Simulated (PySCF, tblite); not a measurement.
# C3H11AlOSi: Lewis adducts, NMR shifts, part 2 of 4

tblite 0.8.0 and PySCF 2.14.0. Atoms count from 0. The steps go on from the part before.

## Step 10: Single point (C3H12AlOSi−): wB97X-D3(BJ)/ma-def2-SVP in dichloromethane

Geometry: PBE0-D3(BJ)/ma-def2-SVP.

Job settings and geometry (Å):

```
{"job": {"kind": "sp", "xc": "wB97X", "basis": "ma-def2-SVP", "d3": "d3bj", "grid": 2, "solvent": "dichloromethane"}, "charge": -1, "multiplicity": 1}
C     -0.503920     1.337442    -1.419103
Si    -0.169637     0.171633     0.035995
C     -0.044799     1.234694     1.598775
C     -1.687220    -0.945384     0.229418
O      1.166645    -0.695844    -0.198922
Al     2.730638    -1.539999    -0.443331
H     -0.573877     0.763080    -2.356875
H     -1.438835     1.908227    -1.289106
H      0.327124     2.052813    -1.528728
H      0.810739     1.924931     1.522525
H     -0.958043     1.829357     1.769672
H      0.122225     0.593994     2.479672
H     -1.550281    -1.628963     1.082754
H     -2.612099    -0.366554     0.391461
H     -1.818023    -1.563109    -0.673768
H      2.700510    -2.284415    -1.909493
H      2.921071    -2.647139     0.757899
H      3.940189    -0.425402    -0.392452
```

Output:

```text
final grid: 133112 points
cycle   1  E = -728.7801752174  dE = -2.479e-03  |g| = 2.054e-02  |ddm| = 2.809e-01
cycle   2  E = -728.7803884187  dE = -2.132e-04  |g| = 1.478e-02  |ddm| = 7.928e-02
cycle   3  E = -728.7804374766  dE = -4.906e-05  |g| = 5.872e-03  |ddm| = 1.986e-02
cycle   4  E = -728.7804522868  dE = -1.481e-05  |g| = 1.149e-03  |ddm| = 1.927e-02
cycle   5  E = -728.7804529371  dE = -6.503e-07  |g| = 3.319e-04  |ddm| = 4.344e-03
cycle   6  E = -728.7804529821  dE = -4.494e-08  |g| = 7.167e-05  |ddm| = 9.492e-04
cycle   7  E = -728.7804529868  dE = -4.746e-09  |g| = 1.010e-05  |ddm| = 5.709e-04
converged SCF energy = -728.7804529868
```

Run time: 11 s. Hardware: 1 thread of Intel Xeon Platinum 8375C at 2.90GHz, shared host; peak memory 1.2 GiB.

## Step 11: Single point (C₃H₁₁AlOSi): wB97X-D3(BJ)/ma-def2-SVP in dichloromethane

Geometry: PBE0-D3(BJ)/ma-def2-SVP.

Job settings and geometry (Å):

```
{"job": {"kind": "sp", "xc": "wB97X", "basis": "ma-def2-SVP", "d3": "d3bj", "grid": 2, "solvent": "dichloromethane"}, "charge": 0, "multiplicity": 1}
C     -0.452721     1.318671    -1.425560
Si    -0.240287     0.159895     0.034213
C     -0.056908     1.143638     1.620832
C     -1.702548    -1.009187     0.155738
O      1.137598    -0.745719    -0.194573
Al     2.544149    -1.668229    -0.407204
H     -0.509726     0.757587    -2.371530
H     -1.373890     1.915535    -1.328838
H      0.395014     2.018254    -1.497773
H      0.816189     1.813679     1.576533
H     -0.948540     1.764020     1.806492
H      0.073804     0.473265     2.484807
H     -1.582972    -1.710594     0.996449
H     -2.641532    -0.453654     0.310206
H     -1.809537    -1.599278    -0.768132
H      3.088582    -1.889148    -1.879053
H      3.253691    -2.271162     0.875322
```

Output:

```text
final grid: 127744 points
cycle   1  E = -728.0567529083  dE = -3.756e-04  |g| = 7.348e-03  |ddm| = 1.311e-01
cycle   2  E = -728.0567833830  dE = -3.047e-05  |g| = 2.978e-03  |ddm| = 4.821e-02
cycle   3  E = -728.0567872556  dE = -3.873e-06  |g| = 2.022e-03  |ddm| = 1.167e-02
cycle   4  E = -728.0567884977  dE = -1.242e-06  |g| = 6.412e-04  |ddm| = 6.594e-03
cycle   5  E = -728.0567886187  dE = -1.210e-07  |g| = 1.483e-04  |ddm| = 1.825e-03
cycle   6  E = -728.0567886264  dE = -7.734e-09  |g| = 2.814e-05  |ddm| = 3.043e-04
converged SCF energy = -728.0567886264
```

Wall time 8.9 s (1 thread of Intel Xeon Platinum 8375C at 2.90GHz, shared host); peak memory 1.1 GiB.

## Step 12: Optimising the geometry with GFN2-xTB

This step treats C3H13AlO2Si, `C[Si](C)(C)[O][AlH2-][OH2+]`.

Job settings and geometry (Å):

```
{"job": {"kind": "relax", "xc": "GFN2-xTB", "basis": "xTB"}, "charge": 0, "multiplicity": 1}
C     -0.436500     1.312600    -1.430800
Si    -0.251000     0.168500     0.011200
C     -0.039500     1.136000     1.624000
C     -1.705000    -0.994600     0.135100
O      1.134400    -0.749600    -0.183200
Al     2.533200    -1.670000    -0.416000
H     -0.509300     0.763400    -2.382500
H     -1.362400     1.924600    -1.323800
H      0.404000     2.011400    -1.499000
H      0.806800     1.811000     1.581800
H     -0.955500     1.760100     1.799600
H      0.065400     0.466600     2.484700
H     -1.594100    -1.708200     1.013000
H     -2.634100    -0.455600     0.301300
H     -1.817000    -1.582400    -0.767600
H      3.082200    -1.887200    -1.858100
H      3.254900    -2.265000     0.878300
O      1.586600    -3.368100    -0.717500
H      0.638700    -3.501700    -0.677300
H      1.978700    -4.211800    -0.916700
```

Output:

```text
step      E/eV     max force
  0    -655.92746    2.017
  1    -656.09598    1.008
  2    -656.14070    0.815
  3    -656.18963    0.566
  4    -656.22544    0.373
  5    -656.23774    0.242
  6    -656.24388    0.210
  7    -656.25015    0.212
  8    -656.25814    0.242
  9    -656.26549    0.249
 10    -656.26988    0.156
 11    -656.27154    0.097
 12    -656.27227    0.060
 13    -656.27283    0.058
 14    -656.27340    0.064
 15    -656.27397    0.076
 16    -656.27452    0.070
 17    -656.27503    0.054
 18    -656.27549    0.061
 19    -656.27589    0.048
 20    -656.27623    0.045
 21    -656.27657    0.041
 22    -656.27700    0.061
 23    -656.27759    0.084
 24    -656.27839    0.084
 25    -656.27935    0.074
 26    -656.28030    0.060
 27    -656.28108    0.075
 28    -656.28166    0.078
 29    -656.28209    0.061
 30    -656.28243    0.039
 31    -656.28274    0.042
 32    -656.28303    0.051
 33    -656.28333    0.053
 34    -656.28364    0.054
 35    -656.28402    0.062
 36    -656.28457    0.072
 37    -656.28508    0.068
 38    -656.28566    0.071
 39    -656.28616    0.052
 40    -656.28661    0.054
 41    -656.28702    0.065
 42    -656.28736    0.055
 43    -656.28757    0.044
 44    -656.28774    0.032
 45    -656.28790    0.036
 46    -656.28812    0.049
 47    -656.28841    0.063
 48    -656.28868    0.048
 49    -656.28883    0.021
 50    -656.28890    0.018
 51    -656.28897    0.026
 52    -656.28907    0.036
 53    -656.28919    0.036
 54    -656.28930    0.030
 55    -656.28940    0.026
 56    -656.28950    0.021
 57    -656.28959    0.020
 58    -656.28967    0.020
 59    -656.28972    0.024
 60    -656.28980    0.029
 61    -656.28991    0.032
 62    -656.29003    0.030
 63    -656.29011    0.016
 64    -656.29014    0.028
 65    -656.29016    0.008
```

Relaxation path: (not every step is listed)

| step | energy from step 0 (eV) | largest force (eV/Å) |
| --- | --- | --- |
| 0 | 0.0000 | 2.0167 |
| 1 | -0.1685 | 1.0081 |
| 2 | -0.2132 | 0.8152 |
| 3 | -0.2622 | 0.5664 |
| 4 | -0.2980 | 0.3735 |
| 5 | -0.3103 | 0.2419 |
| 6 | -0.3164 | 0.2101 |
| 7 | -0.3227 | 0.2122 |
| 8 | -0.3307 | 0.2422 |
| 13 | -0.3454 | 0.0576 |
| 18 | -0.3480 | 0.0606 |
| 23 | -0.3501 | 0.0837 |
| 28 | -0.3542 | 0.0783 |
| 33 | -0.3559 | 0.0530 |
| 38 | -0.3582 | 0.0714 |
| 43 | -0.3601 | 0.0440 |
| 48 | -0.3612 | 0.0483 |
| 53 | -0.3617 | 0.0357 |
| 58 | -0.3622 | 0.0203 |
| 60 | -0.3623 | 0.0287 |
| 61 | -0.3624 | 0.0320 |
| 62 | -0.3626 | 0.0302 |
| 63 | -0.3627 | 0.0164 |
| 64 | -0.3627 | 0.0279 |
| 65 | -0.3627 | 0.0083 |

Close pairs (by a distance rule), those that changed most:

| bond | before (Å) | after (Å) | change (Å) |
| --- | --- | --- | --- |
| C0–Si1 | 1.850 | 1.904 | +0.054 |
| Si1–C3 | 1.866 | 1.917 | +0.051 |
| C3–H12 | 1.137 | 1.087 | -0.050 |
| Al5–H16 | 1.597 | 1.548 | -0.049 |
| Al5–O17 | 1.967 | 1.920 | -0.047 |
| Si1–O4 | 1.673 | 1.631 | -0.043 |
| C2–H10 | 1.122 | 1.085 | -0.037 |
| C0–H7 | 1.115 | 1.086 | -0.029 |

The next job starts from the end point, and lists it.

## Step 13: Harmonic vibrations with GFN2-xTB

Job settings and geometry (Å):

```
{"job": {"kind": "ir", "xc": "GFN2-xTB", "basis": "xTB"}, "charge": 0, "multiplicity": 1}
C     -0.419922     1.288263    -1.470138
Si    -0.220751     0.117842     0.018134
C     -0.021200     1.090627     1.640948
C     -1.744400    -1.039707     0.135622
O      1.086588    -0.829755    -0.210238
Al     2.505106    -1.741158    -0.436058
H     -0.493866     0.735200    -2.401677
H     -1.310877     1.901404    -1.376487
H      0.433530     1.953900    -1.555347
H      0.846772     1.741151     1.595621
H     -0.889584     1.708989     1.845131
H      0.118106     0.423022     2.485598
H     -1.643116    -1.754682     0.948149
H     -2.646637    -0.466397     0.321541
H     -1.901896    -1.598629    -0.783693
H      3.217787    -1.582992    -1.800247
H      3.317219    -2.047310     0.845274
O      1.580726    -3.404522    -0.693499
H      0.650665    -3.203658    -0.538620
H      1.716064    -4.331588    -0.913454
```

Output:

```text
mode    cm-1     km/mol
  1      16.3     15.37
  2      47.0     11.83
  3      78.3      0.70
  4      84.6      3.09
  5      96.0      0.89
  6     108.7      9.31
  7     131.8     24.69
  8     142.9      3.19
  9     167.1      0.37
 10     170.8     11.54
 11     185.0      2.69
 12     225.5     42.64
 13     262.1     26.36
 14     272.1    146.57
 15     302.3     36.56
 16     366.7     21.01
 17     424.2     23.94
 18     459.8    161.71
 19     462.7     11.49
 20     643.0     54.46
 21     667.0    456.05
 22     723.2     27.09
 23     738.0      8.35
 24     774.0      0.80
 25     789.0      7.74
 26     793.8      0.34
 27     810.1    447.68
 28     852.7    260.09
 29     853.9    250.07
 30     865.0     15.09
 31    1003.0    699.15
 32    1372.8      1.16
 33    1374.9     20.23
 34    1376.8     20.90
 35    1381.7    154.42
 36    1483.8      0.00
 37    1487.9      0.05
 38    1488.1      0.05
 39    1490.6      0.36
 40    1499.5      0.98
 41    1502.5      0.22
 42    1756.7    555.31
 43    1782.6     98.70
 44    3021.0     38.03
 45    3025.7     31.97
 46    3040.2     29.44
 47    3042.1     15.58
 48    3043.7      3.38
 49    3046.1     53.05
 50    3047.2     24.58
 51    3047.7     47.07
 52    3055.5     64.24
 53    3495.3     57.60
 54    3524.3     52.73
ZPE 394.189  H(298)-E 435.546  G(298)-E 289.610 kJ/mol  S 489.47 J/(mol K)
```

Which atoms move in the most intense modes:

| cm⁻¹ | km/mol | atoms |
| --- | --- | --- |
| 460 | 161.7 | H15 35 %, H16 32 %, Al5 15 %, O4 11 % |
| 667 | 456.1 | H16 37 %, H15 36 %, Al5 13 % |
| 810 | 447.7 | H16 42 %, H15 41 % |
| 853 | 260.1 | Si1 20 %, H9 19 %, H8 17 %, H11 11 % |
| 854 | 250.1 | Si1 24 %, H14 14 %, H6 14 %, H12 11 % |
| 1003 | 699.1 | O4 73 %, Si1 21 % |
| 1382 | 154.4 | H19 42 %, H18 41 % |
| 1757 | 555.3 | H16 50 %, H15 45 % |

## Step 14: Geometry optimisation at PBE0-D3(BJ)/ma-def2-SVP

This step treats C3H13AlO2Si, `C[Si](C)(C)[O][AlH2-][OH2+]`.

Settings changed since step 13:

```diff
@@ -1,2 +1,2 @@
-{"job": {"kind": "ir", "xc": "GFN2-xTB", "basis": "xTB"}, "charge": 0, "multiplicity": 1}
+{"job": {"xc": "PBE0", "basis": "ma-def2-SVP", "d3": "d3bj", "grid": 1, "kind": "geom"}, "charge": 0, "multiplicity": 1}
 C     -0.419922     1.288263    -1.470138
```

Output:

```text
step   0  E = -803.76302984  max force = 0.016276
step   1  E = -803.76878780  max force = 0.008160
step   2  E = -803.76970908  max force = 0.003667
step   3  E = -803.77059469  max force = 0.001219
step   4  E = -803.77063207  max force = 0.000722
step   5  E = -803.77065801  max force = 0.000520
step   6  E = -803.77071975  max force = 0.001217
step   7  E = -803.77073803  max force = 0.001011
step   8  E = -803.77078166  max force = 0.000602
step   9  E = -803.77082537  max force = 0.001074
step  10  E = -803.77099962  max force = 0.003378
step  11  E = -803.77035146  max force = 0.010256
step  12  E = -803.77125189  max force = 0.004451
step  13  E = -803.77173272  max force = 0.002971
step  14  E = -803.77210561  max force = 0.003064
step  15  E = -803.77210353  max force = 0.003492
step  16  E = -803.77232602  max force = 0.001649
step  17  E = -803.77229767  max force = 0.003462
step  18  E = -803.77241336  max force = 0.000755
step  19  E = -803.77242414  max force = 0.000302
optimisation converged
```

Wall time 5.5 min (1 thread of Intel Xeon Platinum 8375C at 2.90GHz, shared host); peak memory 0.88 GiB.

Step by step: (the energy doesn't fall at every step)

| step | energy from step 0 (eV) | largest force component (eV/Å) |
| --- | --- | --- |
| 0 | 0.0000 | 0.8369 |
| 1 | -0.1567 | 0.4196 |
| 2 | -0.1818 | 0.1886 |
| 3 | -0.2059 | 0.0627 |
| 4 | -0.2069 | 0.0371 |
| 5 | -0.2076 | 0.0267 |
| 6 | -0.2093 | 0.0626 |
| 7 | -0.2098 | 0.0520 |
| 8 | -0.2109 | 0.0310 |
| 9 | -0.2121 | 0.0552 |
| 10 | -0.2169 | 0.1737 |
| 11 | -0.1992 | 0.5274 |
| 12 | -0.2237 | 0.2289 |
| 13 | -0.2368 | 0.1528 |
| 14 | -0.2470 | 0.1576 |
| 15 | -0.2469 | 0.1796 |
| 16 | -0.2530 | 0.0848 |
| 17 | -0.2522 | 0.1780 |
| 18 | -0.2553 | 0.0388 |
| 19 | -0.2556 | 0.0155 |

Distances of close pairs at the start and the end, largest changes first:

| bond | before (Å) | after (Å) | change (Å) |
| --- | --- | --- | --- |
| Al5–O17 | 1.920 | 2.025 | +0.104 |
| Al5–H16 | 1.548 | 1.599 | +0.052 |
| O4–Al5 | 1.701 | 1.746 | +0.045 |
| Al5–H15 | 1.547 | 1.591 | +0.044 |
| Si1–C3 | 1.917 | 1.880 | -0.037 |
| Si1–O4 | 1.631 | 1.659 | +0.028 |
| C0–Si1 | 1.904 | 1.878 | -0.026 |
| Si1–C2 | 1.903 | 1.878 | -0.025 |

The final coordinates are the input of the step that follows.

| at the end point | value |
| --- | --- |
| point group (found at 0.08 Å tolerance) | C1 |
| rotational constants (GHz, main isotopes) | 2.424, 0.917, 0.856 |
| dipole moment (D) | 3.53 |

## Step 15: Single point (C₃H₁₃AlO₂Si): wB97X-D3(BJ)/ma-def2-SVP

Geometry: PBE0-D3(BJ)/ma-def2-SVP.

Job settings and geometry (Å):

```
{"job": {"kind": "sp", "xc": "wB97X", "basis": "ma-def2-SVP", "d3": "d3bj", "grid": 2}, "charge": 0, "multiplicity": 1}
C     -0.254286     1.152274    -1.587546
Si    -0.287624     0.050153    -0.067784
C      0.058479     1.072926     1.468582
C     -1.969470    -0.775855     0.087828
O      0.854070    -1.145211    -0.211293
Al     2.462394    -1.790766    -0.421819
H     -0.471954     0.575257    -2.500208
H     -1.001296     1.958943    -1.509049
H      0.734924     1.620401    -1.714445
H      1.035762     1.576743     1.397304
H     -0.710076     1.850071     1.610339
H      0.071429     0.440240     2.370268
H     -2.006145    -1.432258     0.972496
H     -2.774157    -0.030393     0.193296
H     -2.195175    -1.385933    -0.801754
H      3.153897    -1.568351    -1.837138
H      3.344486    -1.965158     0.900896
O      1.593599    -3.617334    -0.512035
H      0.683458    -3.335687    -0.312061
H      1.854178    -4.288045     0.130962
```

Output:

```text
coarse grid: 16744 points
cycle   1  E = -804.1901520521  dE =  2.840e-01  |g| = 8.635e-01  |ddm| = 4.146e+00
cycle   2  E = -804.1707207543  dE =  1.943e-02  |g| = 9.722e-01  |ddm| = 1.440e+00
cycle   3  E = -804.3458075074  dE = -1.751e-01  |g| = 9.344e-02  |ddm| = 7.238e-01
cycle   4  E = -804.3475095877  dE = -1.702e-03  |g| = 4.321e-02  |ddm| = 1.222e-01
cycle   5  E = -804.3479133647  dE = -4.038e-04  |g| = 9.569e-03  |ddm| = 4.881e-02
cycle   6  E = -804.3479322206  dE = -1.886e-05  |g| = 2.420e-03  |ddm| = 1.301e-02
cycle   7  E = -804.3479339934  dE = -1.773e-06  |g| = 4.920e-04  |ddm| = 4.442e-03
final grid: 149696 points
cycle   8  E = -804.4742522771  dE = -2.530e-05  |g| = 5.910e-03  |ddm| = 2.838e-02
cycle   9  E = -804.4742514587  dE =  8.184e-07  |g| = 6.524e-03  |ddm| = 8.534e-03
cycle  10  E = -804.4742591252  dE = -7.666e-06  |g| = 4.244e-04  |ddm| = 4.260e-03
cycle  11  E = -804.4742591602  dE = -3.507e-08  |g| = 2.137e-04  |ddm| = 5.803e-04
cycle  12  E = -804.4742591703  dE = -1.011e-08  |g| = 4.873e-05  |ddm| = 2.835e-04
cycle  13  E = -804.4742591709  dE = -5.939e-10  |g| = 1.087e-05  |ddm| = 6.884e-05
converged SCF energy = -804.4742591709
```

Run time: 16 s. Hardware: 1 thread of Intel Xeon Platinum 8375C at 2.90GHz, shared host; peak memory 1 GiB.

## Step 16: Single point (C₃H₁₃AlO₂Si): wB97X-D3(BJ)/ma-def2-SVP in dichloromethane

Geometry: PBE0-D3(BJ)/ma-def2-SVP.

Settings changed since step 15:

```diff
@@ -1,2 +1,2 @@
-{"job": {"kind": "sp", "xc": "wB97X", "basis": "ma-def2-SVP", "d3": "d3bj", "grid": 2}, "charge": 0, "multiplicity": 1}
+{"job": {"kind": "sp", "xc": "wB97X", "basis": "ma-def2-SVP", "d3": "d3bj", "grid": 2, "solvent": "dichloromethane"}, "charge": 0, "multiplicity": 1}
 C     -0.254286     1.152274    -1.587546
```

Output:

```text
final grid: 149696 points
cycle   1  E = -804.4895866646  dE = -1.308e-03  |g| = 1.365e-02  |ddm| = 2.533e-01
cycle   2  E = -804.4897036040  dE = -1.169e-04  |g| = 6.289e-03  |ddm| = 6.608e-02
cycle   3  E = -804.4897185260  dE = -1.492e-05  |g| = 4.049e-03  |ddm| = 1.933e-02
cycle   4  E = -804.4897238003  dE = -5.274e-06  |g| = 7.414e-04  |ddm| = 1.154e-02
cycle   5  E = -804.4897240018  dE = -2.014e-07  |g| = 2.867e-04  |ddm| = 2.258e-03
cycle   6  E = -804.4897240231  dE = -2.131e-08  |g| = 9.282e-05  |ddm| = 4.615e-04
cycle   7  E = -804.4897240263  dE = -3.154e-09  |g| = 3.475e-05  |ddm| = 2.973e-04
converged SCF energy = -804.4897240263
```

Run time: 15 s. Hardware: 1 thread of Intel Xeon Platinum 8375C at 2.90GHz, shared host; peak memory 1.3 GiB.

## Step 17: Optimising the geometry with GFN2-xTB

This step treats C3H12AlO2Si−, `C[Si](C)(C)[O][AlH2-][OH]`.

Job settings and geometry (Å):

```
{"job": {"kind": "relax", "xc": "GFN2-xTB", "basis": "xTB"}, "charge": -1, "multiplicity": 1}
C     -0.436500     1.312600    -1.430800
Si    -0.251000     0.168500     0.011200
C     -0.039500     1.136000     1.624000
C     -1.705000    -0.994600     0.135100
O      1.134400    -0.749600    -0.183200
Al     2.533200    -1.670000    -0.416000
H     -0.509300     0.763400    -2.382500
H     -1.362400     1.924600    -1.323800
H      0.404000     2.011400    -1.499000
H      0.806800     1.811000     1.581800
H     -0.955500     1.760100     1.799600
H      0.065400     0.466600     2.484700
H     -1.594100    -1.708200     1.013000
H     -2.634100    -0.455600     0.301300
H     -1.817000    -1.582400    -0.767600
H      3.082200    -1.887200    -1.858100
H      3.254900    -2.265000     0.878300
O      4.084300    -0.469200    -0.496600
H      4.844300     0.143000    -0.526900
```

Output:

```text
step      E/eV     max force
  0    -647.96504    5.378
  1    -648.68834    4.521
  2    -649.29410    3.095
  3    -649.48728    1.594
  4    -649.58230    1.548
  5    -649.66277    0.958
  6    -649.74711    0.710
  7    -649.81133    0.624
  8    -649.84132    0.480
  9    -649.86170    0.350
 10    -649.87492    0.233
 11    -649.88224    0.284
 12    -649.88881    0.326
 13    -649.89572    0.254
 14    -649.90077    0.160
 15    -649.90317    0.096
 16    -649.90453    0.117
 17    -649.90594    0.129
 18    -649.90755    0.110
 19    -649.90928    0.096
 20    -649.91099    0.096
 21    -649.91253    0.115
 22    -649.91372    0.088
 23    -649.91460    0.057
 24    -649.91546    0.060
 25    -649.91652    0.105
 26    -649.91768    0.126
 27    -649.91863    0.095
 28    -649.91926    0.049
 29    -649.91974    0.067
 30    -649.92018    0.073
 31    -649.92052    0.058
 32    -649.92073    0.034
 33    -649.92087    0.034
 34    -649.92104    0.041
 35    -649.92127    0.063
 36    -649.92152    0.063
 37    -649.92171    0.036
 38    -649.92180    0.020
 39    -649.92186    0.022
 40    -649.92194    0.031
 41    -649.92204    0.034
 42    -649.92214    0.032
 43    -649.92225    0.029
 44    -649.92236    0.028
 45    -649.92246    0.025
 46    -649.92254    0.020
 47    -649.92260    0.019
 48    -649.92267    0.022
 49    -649.92279    0.030
 50    -649.92298    0.036
 51    -649.92324    0.048
 52    -649.92347    0.049
 53    -649.92361    0.032
 54    -649.92369    0.020
 55    -649.92375    0.022
 56    -649.92381    0.030
 57    -649.92391    0.042
 58    -649.92403    0.042
 59    -649.92419    0.039
 60    -649.92435    0.034
 61    -649.92446    0.019
 62    -649.92452    0.018
 63    -649.92456    0.014
 64    -649.92460    0.015
 65    -649.92463    0.015
 66    -649.92466    0.016
 67    -649.92472    0.024
 68    -649.92483    0.036
 69    -649.92502    0.044
 70    -649.92523    0.038
 71    -649.92536    0.019
 72    -649.92542    0.021
 73    -649.92547    0.023
 74    -649.92555    0.024
 75    -649.92564    0.024
 76    -649.92572    0.016
 77    -649.92576    0.012
 78    -649.92579    0.011
 79    -649.92581    0.010
 80    -649.92584    0.012
 81    -649.92587    0.013
 82    -649.92590    0.015
 83    -649.92593    0.017
 84    -649.92597    0.015
 85    -649.92602    0.016
 86    -649.92605    0.015
 87    -649.92607    0.008
```

The steps of the relaxation: (not every step is listed)

| step | energy from step 0 (eV) | largest force (eV/Å) |
| --- | --- | --- |
| 0 | 0.0000 | 5.3785 |
| 1 | -0.7233 | 4.5212 |
| 2 | -1.3291 | 3.0947 |
| 3 | -1.5222 | 1.5939 |
| 4 | -1.6173 | 1.5484 |
| 5 | -1.6977 | 0.9577 |
| 6 | -1.7821 | 0.7095 |
| 7 | -1.8463 | 0.6237 |
| 8 | -1.8763 | 0.4802 |
| 15 | -1.9381 | 0.0957 |
| 22 | -1.9487 | 0.0883 |
| 29 | -1.9547 | 0.0672 |
| 36 | -1.9565 | 0.0628 |
| 43 | -1.9572 | 0.0295 |
| 50 | -1.9579 | 0.0362 |
| 57 | -1.9589 | 0.0416 |
| 64 | -1.9596 | 0.0154 |
| 71 | -1.9603 | 0.0191 |
| 78 | -1.9607 | 0.0114 |
| 82 | -1.9609 | 0.0151 |
| 83 | -1.9609 | 0.0169 |
| 84 | -1.9609 | 0.0148 |
| 85 | -1.9610 | 0.0157 |
| 86 | -1.9610 | 0.0149 |
| 87 | -1.9610 | 0.0079 |

Distances of close pairs at the start and the end, largest changes first:

| bond | before (Å) | after (Å) | change (Å) |
| --- | --- | --- | --- |
| Al5–O17 | 1.963 | 1.680 | -0.283 |
| O4–Al5 | 1.691 | 1.783 | +0.093 |
| Si1–O4 | 1.673 | 1.581 | -0.093 |
| C0–Si1 | 1.850 | 1.920 | +0.070 |
| Si1–C3 | 1.866 | 1.919 | +0.053 |
| C3–H12 | 1.137 | 1.086 | -0.051 |
| C2–H10 | 1.122 | 1.088 | -0.035 |
| Al5–H15 | 1.558 | 1.589 | +0.031 |

The final coordinates are the input of the step that follows.

(Continued in part 3 of 4.)
